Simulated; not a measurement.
# H8OSi3: levels of theory

The task, for H8OSi3: compare levels of theory; the runs are relaxing the atoms and phonons.

Computed with an electronic-structure code (DFT PBE, Gaussian basis def2-SVP, and further levels as typed in the inputs, unless a step's input says otherwise).

### Step 1. The starting structure

Bond lengths: Si1–Si2 2.232 Å, Si1–O3 1.720 Å, O3–Si4 1.720 Å, Si1–H5 1.472 Å, Si1–H6 1.472 Å, Si2–H7 1.470 Å, Si2–H8 1.470 Å, Si2–H9 1.470 Å, Si4–H10 1.470 Å, Si4–H11 1.472 Å, Si4–H12 1.472 Å. Angles (14 of 19 angles, heavy atoms first): Si2–Si1–O3 109.0°, Si1–O3–Si4 105.9°, Si1–Si2–H7 109.4°, Si1–Si2–H8 109.4°, Si1–Si2–H9 109.4°, Si2–Si1–H5 108.6°, Si2–Si1–H6 108.6°, O3–Si1–H5 110.3°, O3–Si1–H6 110.3°, O3–Si4–H10 109.0°, O3–Si4–H11 110.3°, O3–Si4–H12 110.3°, H7–Si2–H8 109.5°, H7–Si2–H9 109.6°.

Structure file:

```xyz
12

Si    0.3434   -0.0440   -0.3763
Si    2.3420    0.5352    0.4317
O    -0.8226    0.0615    0.8838
Si   -2.3216   -0.3987    0.1770
H     0.4238   -1.4235   -0.8833
H    -0.0044    0.8751   -1.4721
H     2.2818    1.9138    0.9393
H     2.7083   -0.3761    1.5258
H     3.3460    0.4480   -0.6390
H    -3.3746   -0.3326    1.2009
H    -2.6753    0.5210   -0.9165
H    -2.2468   -1.7797   -0.3272
```

### Step 2. Relaxing the atoms: H8OSi3

input.yaml reads:

```yaml
crystal:
  periodic: [false, false, false]
  atoms:
    - { symbol: Si, position_ang: [0.343425, -0.044014, -0.376253] }
    - { symbol: Si, position_ang: [2.341979, 0.535194, 0.431651] }
    - { symbol: O, position_ang: [-0.822628, 0.061538, 0.883814] }
    - { symbol: Si, position_ang: [-2.321592, -0.398727, 0.17701] }
    - { symbol: H, position_ang: [0.423816, -1.42351, -0.883312] }
    - { symbol: H, position_ang: [-0.004354, 0.875116, -1.47208] }
    - { symbol: H, position_ang: [2.281776, 1.91383, 0.939291] }
    - { symbol: H, position_ang: [2.708324, -0.376121, 1.525842] }
    - { symbol: H, position_ang: [3.345958, 0.447961, -0.639039] }
    - { symbol: H, position_ang: [-3.374586, -0.332618, 1.200876] }
    - { symbol: H, position_ang: [-2.675341, 0.521023, -0.916487] }
    - { symbol: H, position_ang: [-2.246778, -1.779672, -0.327182] }
basis:
  gaussian: { orbitals: def2-SVP }
hamiltonian:
  xc: pbe
relax:
  f_tol: 0.003
  max_steps: 150
output:
  orbitals: {}
```

Launch:

```bash
dft run input.yaml --threads 4 --pin off --max-ram 10240MiB --backend cpu --events-out ev --progress --plain --runs-dir out
```

Standard output, cut to the lines that bear on the results:

```text
Warning: RAYON_NUM_THREADS=4 ignored (pool sized by the plan → 4); use --threads N
[...]
Functional definition: PBE
[...]
1195 factors; their error is unknown
[...]
mean field -25787.11013591 eV, -947.6588183638 hartree, gradient 1.7e-5 eV, S^2 0.000000; 0 other end points of the search recorded, 0 dependent functions left out
[...]
reference -25787.11017803 eV, -947.6588199114 hartree; 29, 29 occupied and 79, 79 virtual orbitals, 1195 factors
relax step   1: F+E_penalty+E_count = -25787.11013591 eV  Δ(F+E_penalty+E_count) = +0.000e0 eV  max|allowed force component| = 1.076e0 eV/Å  Δτ_max = 0.0000 Å  (25 SCF iters, accepted)
[...]
Atom 4 at     0.742623    -1.482489    -1.296185 Å, force    -0.000079     0.000280     0.000293 eV/Å
Atom 5 at     0.310181     0.839058    -1.890822 Å, force    -0.000004    -0.000119     0.000396 eV/Å
Atom 6 at     2.149649     1.957973     1.112486 Å, force     0.000088    -0.000002    -0.000012 eV/Å
Atom 7 at     2.584464    -0.376318     1.710388 Å, force     0.000082     0.000026    -0.000020 eV/Å
Atom 8 at     3.601793     0.582793    -0.298702 Å, force    -0.000188    -0.000065    -0.000118 eV/Å
Atom 9 at    -3.001118    -0.147236     1.653024 Å, force    -0.000327     0.000019     0.000312 eV/Å
Atom 10 at    -3.191030     0.497293    -0.708428 Å, force    -0.000147    -0.000027    -0.000057 eV/Å
Atom 11 at    -2.756024    -1.838003    -0.110261 Å, force    -0.000142    -0.000054    -0.000050 eV/Å
Dipole moment:    -0.043756    -0.027583    -0.075868 e Å
```

Run time: 6.2 s. Hardware: 4 threads of AMD EPYC 9R45 (Zen 5), shared host; peak memory 0.16 GiB.

Relaxation path:

```
step  energy from step 1 (eV)  largest force component (eV/Å)
   1                   0.0000                          1.0763
   2                  -0.2926                          0.7799
   3                  -0.3617                          0.6229
   4                  -0.4009                          0.4982
   5                  -0.4270                          0.4183
   6                  -0.4572                          0.0889
   7                  -0.4605                          0.0574
   8                  -0.4612                          0.0535
   9                  -0.4613                          0.0366
  10                  -0.4614                          0.0224
  11                  -0.4614                          0.0037
  12                  -0.4614                          0.0009
```

Step 1 is the start.

Before: Bond lengths: Si1–Si2 2.232 Å, Si1–O3 1.720 Å, O3–Si4 1.720 Å, Si1–H5 1.472 Å, Si1–H6 1.472 Å, Si2–H7 1.470 Å, Si2–H8 1.470 Å, Si2–H9 1.470 Å, Si4–H10 1.470 Å, Si4–H11 1.472 Å, Si4–H12 1.472 Å. Angles (14 of 19 angles, heavy atoms first): Si2–Si1–O3 109.0°, Si1–O3–Si4 105.9°, Si1–Si2–H7 109.4°, Si1–Si2–H8 109.4°, Si1–Si2–H9 109.4°, Si2–Si1–H5 108.6°, Si2–Si1–H6 108.6°, O3–Si1–H5 110.3°, O3–Si1–H6 110.3°, O3–Si4–H10 109.0°, O3–Si4–H11 110.3°, O3–Si4–H12 110.3°, H7–Si2–H8 109.5°, H7–Si2–H9 109.6°.

After: Bond lengths: Si1–Si2 2.354 Å, Si1–O3 1.681 Å, O3–Si4 1.676 Å, Si1–H5 1.510 Å, Si1–H6 1.510 Å, Si2–H7 1.505 Å, Si2–H8 1.505 Å, Si2–H9 1.507 Å, Si4–H10 1.500 Å, Si4–H11 1.506 Å, Si4–H12 1.506 Å. Angles (14 of 19 angles, heavy atoms first): Si2–Si1–O3 107.9°, Si1–O3–Si4 142.3°, Si1–Si2–H7 110.6°, Si1–Si2–H8 110.6°, Si1–Si2–H9 109.4°, Si2–Si1–H5 110.5°, Si2–Si1–H6 110.5°, O3–Si1–H5 110.2°, O3–Si1–H6 110.2°, O3–Si4–H10 107.9°, O3–Si4–H11 110.6°, O3–Si4–H12 110.6°, H7–Si2–H8 108.8°, H7–Si2–H9 108.7°.

### Step 3. Phonons

It takes the final geometry of step 2.

input.yaml reads:

```yaml
crystal:
  periodic: [false, false, false]
  atoms:
    - { symbol: Si, position_ang: [0.51608264, -0.10193536, -0.72794483] }
    - { symbol: Si, position_ang: [2.36517646, 0.57317491, 0.56305681] }
    - { symbol: O, position_ang: [-0.837256, -0.09865635, 0.2690531] }
    - { symbol: Si, position_ang: [-2.48454241, -0.40565439, 0.26846535] }
    - { symbol: H, position_ang: [0.74262273, -1.4824891, -1.29618477] }
    - { symbol: H, position_ang: [0.31018148, 0.83905763, -1.89082168] }
    - { symbol: H, position_ang: [2.1496495, 1.95797327, 1.11248614] }
    - { symbol: H, position_ang: [2.58446398, -0.37631754, 1.71038764] }
    - { symbol: H, position_ang: [3.60179321, 0.58279332, -0.29870174] }
    - { symbol: H, position_ang: [-3.00111808, -0.14723573, 1.65302358] }
    - { symbol: H, position_ang: [-3.19103036, 0.49729278, -0.70842804] }
    - { symbol: H, position_ang: [-2.75602416, -1.83800345, -0.11026056] }
basis:
  gaussian: { orbitals: def2-SVP }
hamiltonian:
  xc: pbe
phonons: {}
```

Launch:

```bash
dft run input.yaml --threads 4 --pin off --max-ram 10240MiB --backend cpu --events-out ev --progress --plain --runs-dir out
```

Standard output, cut to the lines that bear on the results:

```text
Warning: RAYON_NUM_THREADS=4 ignored (pool sized by the plan → 4); use --threads N
[...]
[... 1 set-up line as earlier in the session ...]
[...]
1195 factors; their error is unknown
[...]
mean field -25787.57155942 eV, -947.6757753648 hartree, gradient 2.5e-5 eV, S^2 0.000000; 0 other end points of the search recorded, 0 dependent functions left out
[...]
reference -25787.57160449 eV, -947.6757770212 hartree; 29, 29 occupied and 79, 79 virtual orbitals, 1195 factors
[...]
reference -25787.57151449 eV, -947.6757737136 hartree; 29, 29 occupied and 79, 79 virtual orbitals, 1195 factors
[...]
1195 factors; their error is unknown
mean field -25787.57146847 eV, -947.6757720226 hartree, gradient 6.5e-7 eV, S^2 0.000000; 0 other end points of the search recorded, 0 dependent functions left out
[...]
reference -25787.57151354 eV, -947.6757736790 hartree; 29, 29 occupied and 79, 79 virtual orbitals, 1195 factors
[...]
1195 factors; their error is unknown
```

### Step 4. The log goes on: pbeSVP-v

The log, continued, cut to the lines that bear on the results:

```text
mean field -25787.57146603 eV, -947.6757719330 hartree, gradient 1.2e-6 eV, S^2 0.000000; 0 other end points of the search recorded, 0 dependent functions left out
[...]
reference -25787.57151111 eV, -947.6757735894 hartree; 29, 29 occupied and 79, 79 virtual orbitals, 1195 factors
[...]
1195 factors; their error is unknown
[...]
1195 factors; their error is unknown
mean field -25787.57152290 eV, -947.6757740228 hartree, gradient 2.3e-6 eV, S^2 0.000000; 0 other end points of the search recorded, 0 dependent functions left out
[...]
reference -25787.57156798 eV, -947.6757756793 hartree; 29, 29 occupied and 79, 79 virtual orbitals, 1195 factors
[...]
1195 factors; their error is unknown
mean field -25787.57152316 eV, -947.6757740323 hartree, gradient 1.6e-6 eV, S^2 0.000000; 0 other end points of the search recorded, 0 dependent functions left out
[...]
```

### Step 5. More of the same log: pbeSVP-v

The log, continued, cut to the lines that bear on the results:

```text
reference -25787.57156823 eV, -947.6757756886 hartree; 29, 29 occupied and 79, 79 virtual orbitals, 1195 factors
[...]
1195 factors; their error is unknown
[...]
mean field -25787.57155398 eV, -947.6757751650 hartree, gradient 1.8e-6 eV, S^2 0.000000; 0 other end points of the search recorded, 0 dependent functions left out
[...]
reference -25787.57159906 eV, -947.6757768214 hartree; 29, 29 occupied and 79, 79 virtual orbitals, 1195 factors
[...]
Atom 10 at    -3.191030     0.497293    -0.708428 Å, force    -0.000125    -0.000042    -0.000068 eV/Å
Atom 11 at    -2.756024    -1.838003    -0.110261 Å, force    -0.000125    -0.000040    -0.000069 eV/Å
Dipole moment:    -0.043753    -0.027584    -0.075871 e Å
Vibrations: 28.83 55.61 64.77 107.39 144.56 346.92 398.16 495.65 589.41 596.45 687.92 709.36 722.51 795.89 863.73 899.53 899.87 912.79 914.15 917.96 963.69 1046.58 2128.65 2134.20 2151.79 2158.33 2159.90 2166.39 2172.19 2191.36 cm⁻¹, zero-point energy 1.886083 eV
```

Run time: 22 s. Hardware: 4 threads of AMD EPYC 9R45 (Zen 5), shared host; peak memory 0.16 GiB.

### Step 6. Relaxing the atoms: PBE, Gaussian basis def2-TZVP

It takes the final geometry of step 2.

input.yaml: that of step 3 with these lines changed.

```diff
@@ -16,5 +16,7 @@
 basis:
-  gaussian: { orbitals: def2-SVP }
+  gaussian: { orbitals: def2-TZVP }
 hamiltonian:
   xc: pbe
-phonons: {}
+relax:
+  f_tol: 0.003
+  max_steps: 100
```

Launch:

```bash
dft run input.yaml --threads 4 --pin off --max-ram 10240MiB --backend cpu --events-out ev --progress --plain --runs-dir out
```

Standard output, cut to the lines that bear on the results:

```text
Warning: RAYON_NUM_THREADS=4 ignored (pool sized by the plan → 4); use --threads N
[...]
[... 1 set-up line as earlier in the session ...]
[...]
1259 factors; their error is unknown
[...]
mean field -25798.70034264 eV, -948.0847506050 hartree, gradient 1.8e-5 eV, S^2 0.000000; 0 other end points of the search recorded, 0 dependent functions left out
[...]
reference -25798.70039737 eV, -948.0847526161 hartree; 29, 29 occupied and 161, 161 virtual orbitals, 1259 factors
[...]
Atom 7 at     2.594317    -0.368012     1.704393 Å, force     0.000386    -0.000174    -0.000045 eV/Å
Atom 8 at     3.574372     0.574049    -0.312900 Å, force    -0.000199    -0.000114    -0.000300 eV/Å
Atom 9 at    -2.989238    -0.150165     1.632949 Å, force    -0.000076    -0.000092    -0.000302 eV/Å
Atom 10 at    -3.161965     0.493083    -0.718275 Å, force    -0.000024    -0.000219    -0.000114 eV/Å
Atom 11 at    -2.729364    -1.829304    -0.123415 Å, force    -0.000087     0.000118    -0.000200 eV/Å
Dipole moment:    -0.027926    -0.017840    -0.049339 e Å
```

Run time: 6.8 s. Hardware: 4 threads of AMD EPYC 9R45 (Zen 5), shared host; peak memory 0.25 GiB.

The steps of the relaxation:

```
step  energy from step 1 (eV)  largest force component (eV/Å)
   1                   0.0000                          0.3972
   2                  -0.0152                          0.3104
   3                  -0.0196                          0.0305
   4                  -0.0198                          0.0139
   5                  -0.0199                          0.0076
   6                  -0.0199                          0.0031
   7                  -0.0199                          0.0009
```

Step 1 is the start.

Before: Bond lengths: Si1–Si2 2.354 Å, Si1–O3 1.681 Å, O3–Si4 1.676 Å, Si1–H5 1.510 Å, Si1–H6 1.510 Å, Si2–H7 1.505 Å, Si2–H8 1.505 Å, Si2–H9 1.507 Å, Si4–H10 1.500 Å, Si4–H11 1.506 Å, Si4–H12 1.506 Å. Angles (14 of 19 angles, heavy atoms first): Si2–Si1–O3 107.9°, Si1–O3–Si4 142.3°, Si1–Si2–H7 110.6°, Si1–Si2–H8 110.6°, Si1–Si2–H9 109.4°, Si2–Si1–H5 110.5°, Si2–Si1–H6 110.5°, O3–Si1–H5 110.2°, O3–Si1–H6 110.2°, O3–Si4–H10 107.9°, O3–Si4–H11 110.6°, O3–Si4–H12 110.6°, H7–Si2–H8 108.8°, H7–Si2–H9 108.7°.

After: Bond lengths: Si1–Si2 2.351 Å, Si1–O3 1.660 Å, O3–Si4 1.654 Å, Si1–H5 1.501 Å, Si1–H6 1.501 Å, Si2–H7 1.497 Å, Si2–H8 1.497 Å, Si2–H9 1.498 Å, Si4–H10 1.492 Å, Si4–H11 1.496 Å, Si4–H12 1.496 Å. Angles (14 of 19 angles, heavy atoms first): Si2–Si1–O3 108.9°, Si1–O3–Si4 142.3°, Si1–Si2–H7 110.9°, Si1–Si2–H8 110.9°, Si1–Si2–H9 109.0°, Si2–Si1–H5 110.5°, Si2–Si1–H6 110.5°, O3–Si1–H5 109.8°, O3–Si1–H6 109.8°, O3–Si4–H10 107.7°, O3–Si4–H11 110.3°, O3–Si4–H12 110.3°, H7–Si2–H8 108.8°, H7–Si2–H9 108.6°.

### Step 7. Phonons

It takes the final geometry of step 6.

input.yaml reads:

```yaml
crystal:
  periodic: [false, false, false]
  atoms:
    - { symbol: Si, position_ang: [0.49869483, -0.09956138, -0.70602961] }
    - { symbol: Si, position_ang: [2.35968497, 0.57241156, 0.56406936] }
    - { symbol: O, position_ang: [-0.8443261, -0.09997574, 0.26904444] }
    - { symbol: Si, position_ang: [-2.4702157, -0.40569281, 0.25789588] }
    - { symbol: H, position_ang: [0.71773012, -1.47252001, -1.27152092] }
    - { symbol: H, position_ang: [0.28809563, 0.83395966, -1.86229891] }
    - { symbol: H, position_ang: [2.16221274, 1.95172803, 1.11021888] }
    - { symbol: H, position_ang: [2.59431731, -0.36801248, 1.70439334] }
    - { symbol: H, position_ang: [3.57437234, 0.57404926, -0.31290019] }
    - { symbol: H, position_ang: [-2.98923811, -0.15016517, 1.632949] }
    - { symbol: H, position_ang: [-3.16196514, 0.4930834, -0.7182751] }
    - { symbol: H, position_ang: [-2.72936389, -1.82930434, -0.12341518] }
basis:
  gaussian: { orbitals: def2-TZVP }
hamiltonian:
  xc: pbe
phonons: {}
```

Launch:

```bash
dft run input.yaml --threads 4 --pin off --max-ram 10240MiB --backend cpu --events-out ev --progress --plain --runs-dir out
```

Standard output, cut to the lines that bear on the results:

```text
Warning: RAYON_NUM_THREADS=4 ignored (pool sized by the plan → 4); use --threads N
[...]
[... 1 set-up line as earlier in the session ...]
[...]
1259 factors; their error is unknown
[...]
mean field -25798.72028698 eV, -948.0854835459 hartree, gradient 5.9e-5 eV, S^2 0.000000; 0 other end points of the search recorded, 0 dependent functions left out
[...]
reference -25798.72034145 eV, -948.0854855476 hartree; 29, 29 occupied and 161, 161 virtual orbitals, 1259 factors
[...]
reference -25798.72024991 eV, -948.0854821834 hartree; 29, 29 occupied and 161, 161 virtual orbitals, 1259 factors
[...]
1259 factors; their error is unknown
mean field -25798.72019495 eV, -948.0854801639 hartree, gradient 2.6e-6 eV, S^2 0.000000; 0 other end points of the search recorded, 0 dependent functions left out
[...]
reference -25798.72024942 eV, -948.0854821657 hartree; 29, 29 occupied and 161, 161 virtual orbitals, 1259 factors
[...]
1259 factors; their error is unknown
```

### Step 8. More of the same log: pbeTZVP-v

The log, continued, cut to the lines that bear on the results:

```text
mean field -25798.72019391 eV, -948.0854801255 hartree, gradient 2.2e-6 eV, S^2 0.000000; 0 other end points of the search recorded, 0 dependent functions left out
[...]
reference -25798.72024837 eV, -948.0854821271 hartree; 29, 29 occupied and 161, 161 virtual orbitals, 1259 factors
[...]
1259 factors; their error is unknown
[...]
1259 factors; their error is unknown
mean field -25798.72025071 eV, -948.0854822129 hartree, gradient 2.7e-6 eV, S^2 0.000000; 0 other end points of the search recorded, 0 dependent functions left out
[...]
reference -25798.72030518 eV, -948.0854842147 hartree; 29, 29 occupied and 161, 161 virtual orbitals, 1259 factors
[...]
1259 factors; their error is unknown
mean field -25798.72025152 eV, -948.0854822427 hartree, gradient 1.6e-6 eV, S^2 0.000000; 0 other end points of the search recorded, 0 dependent functions left out
[...]
```

### Step 9. More of the same log: pbeTZVP-v

Output, continued, cut to the lines that bear on the results:

```text
reference -25798.72030599 eV, -948.0854842444 hartree; 29, 29 occupied and 161, 161 virtual orbitals, 1259 factors
[...]
1259 factors; their error is unknown
[...]
mean field -25798.72028138 eV, -948.0854833401 hartree, gradient 1.7e-6 eV, S^2 0.000000; 0 other end points of the search recorded, 0 dependent functions left out
[...]
reference -25798.72033585 eV, -948.0854853418 hartree; 29, 29 occupied and 161, 161 virtual orbitals, 1259 factors
[...]
Atom 10 at    -3.161965     0.493083    -0.718275 Å, force    -0.000023    -0.000219    -0.000115 eV/Å
Atom 11 at    -2.729364    -1.829304    -0.123415 Å, force    -0.000086     0.000118    -0.000201 eV/Å
Dipole moment:    -0.027927    -0.017839    -0.049337 e Å
Vibrations: 20.17 42.66 66.05 101.74 149.23 341.09 391.02 491.09 586.14 599.30 689.89 706.56 722.33 796.44 862.98 901.61 904.05 916.53 920.43 923.30 953.20 1054.89 2125.70 2131.58 2150.36 2158.16 2160.50 2164.46 2169.47 2184.85 cm⁻¹, zero-point energy 1.883678 eV
```

Run time: 40 s. Hardware: 4 threads of AMD EPYC 9R45 (Zen 5), shared host; peak memory 0.25 GiB.

### Step 10. Relaxing the atoms: B3LYP, Gaussian basis def2-TZVP

It takes the final geometry of step 2.

input.yaml reads:

```yaml
crystal:
  periodic: [false, false, false]
  atoms:
    - { symbol: Si, position_ang: [0.51608264, -0.10193536, -0.72794483] }
    - { symbol: Si, position_ang: [2.36517646, 0.57317491, 0.56305681] }
    - { symbol: O, position_ang: [-0.837256, -0.09865635, 0.2690531] }
    - { symbol: Si, position_ang: [-2.48454241, -0.40565439, 0.26846535] }
    - { symbol: H, position_ang: [0.74262273, -1.4824891, -1.29618477] }
    - { symbol: H, position_ang: [0.31018148, 0.83905763, -1.89082168] }
    - { symbol: H, position_ang: [2.1496495, 1.95797327, 1.11248614] }
    - { symbol: H, position_ang: [2.58446398, -0.37631754, 1.71038764] }
    - { symbol: H, position_ang: [3.60179321, 0.58279332, -0.29870174] }
    - { symbol: H, position_ang: [-3.00111808, -0.14723573, 1.65302358] }
    - { symbol: H, position_ang: [-3.19103036, 0.49729278, -0.70842804] }
    - { symbol: H, position_ang: [-2.75602416, -1.83800345, -0.11026056] }
basis:
  gaussian: { orbitals: def2-TZVP }
hamiltonian:
  xc: b3lyp
relax:
  f_tol: 0.003
  max_steps: 100
```

Launch:

```bash
dft run input.yaml --threads 4 --pin off --max-ram 10240MiB --backend cpu --events-out ev --progress --plain --runs-dir out
```

Standard output, cut to the lines that bear on the results:

```text
Warning: RAYON_NUM_THREADS=4 ignored (pool sized by the plan → 4); use --threads N
[...]
Functional definition: B3LYP
[...]
1286 factors; their error is unknown
[...]
mean field -25815.77009486 eV, -948.7120524287 hartree, gradient 1.6e-5 eV, S^2 0.000000; 0 other end points of the search recorded, 0 dependent functions left out
[...]
reference -25815.77042876 eV, -948.7120646993 hartree; 29, 29 occupied and 161, 161 virtual orbitals, 1286 factors
[...]
Atom 7 at     2.518319    -0.368127     1.713058 Å, force     0.000063     0.000032    -0.000028 eV/Å
Atom 8 at     3.567084     0.593080    -0.233296 Å, force    -0.000113    -0.000041     0.000039 eV/Å
Atom 9 at    -2.852433    -0.114689     1.671982 Å, force     0.000023    -0.000012    -0.000070 eV/Å
Atom 10 at    -3.212955     0.491588    -0.641228 Å, force     0.000071    -0.000014    -0.000021 eV/Å
Atom 11 at    -2.784341    -1.809474    -0.051836 Å, force     0.000080     0.000034    -0.000032 eV/Å
Dipole moment:    -0.031210    -0.016840    -0.043020 e Å
```

Wall time 19 s (4 threads of AMD EPYC 9R45 (Zen 5), shared host); peak memory 0.51 GiB.

Relaxation path:

| step | energy from step 1 (eV) | largest force component (eV/Å) |
| --- | --- | --- |
| 1 | 0.0000 | 0.6016 |
| 2 | -0.0584 | 0.4649 |
| 3 | -0.0705 | 0.1039 |
| 4 | -0.0713 | 0.0632 |
| 5 | -0.0735 | 0.0288 |
| 6 | -0.0720 | 0.2316 |
| 7 | -0.0741 | 0.0200 |
| 8 | -0.0753 | 0.0525 |
| 9 | -0.0749 | 0.0422 |
| 10 | -0.0755 | 0.0112 |
| 11 | -0.0756 | 0.0024 |
| 12 | -0.0756 | 0.0063 |
| 13 | -0.0756 | 0.0031 |
| 14 | -0.0756 | 0.0004 |

Step 1 is the start. Steps 6, 9 were tried and not accepted.

Before: Bond lengths: Si1–Si2 2.354 Å, Si1–O3 1.681 Å, O3–Si4 1.676 Å, Si1–H5 1.510 Å, Si1–H6 1.510 Å, Si2–H7 1.505 Å, Si2–H8 1.505 Å, Si2–H9 1.507 Å, Si4–H10 1.500 Å, Si4–H11 1.506 Å, Si4–H12 1.506 Å. Angles (14 of 19 angles, heavy atoms first): Si2–Si1–O3 107.9°, Si1–O3–Si4 142.3°, Si1–Si2–H7 110.6°, Si1–Si2–H8 110.6°, Si1–Si2–H9 109.4°, Si2–Si1–H5 110.5°, Si2–Si1–H6 110.5°, O3–Si1–H5 110.2°, O3–Si1–H6 110.2°, O3–Si4–H10 107.9°, O3–Si4–H11 110.6°, O3–Si4–H12 110.6°, H7–Si2–H8 108.8°, H7–Si2–H9 108.7°.

After: Bond lengths: Si1–Si2 2.351 Å, Si1–O3 1.644 Å, O3–Si4 1.638 Å, Si1–H5 1.486 Å, Si1–H6 1.486 Å, Si2–H7 1.484 Å, Si2–H8 1.484 Å, Si2–H9 1.485 Å, Si4–H10 1.479 Å, Si4–H11 1.482 Å, Si4–H12 1.482 Å. Angles (14 of 19 angles, heavy atoms first): Si2–Si1–O3 109.4°, Si1–O3–Si4 151.2°, Si1–Si2–H7 110.8°, Si1–Si2–H8 110.8°, Si1–Si2–H9 109.3°, Si2–Si1–H5 110.3°, Si2–Si1–H6 110.3°, O3–Si1–H5 109.6°, O3–Si1–H6 109.6°, O3–Si4–H10 108.3°, O3–Si4–H11 110.2°, O3–Si4–H12 110.2°, H7–Si2–H8 108.7°, H7–Si2–H9 108.6°.

(Part 1 of 2 ends here.)
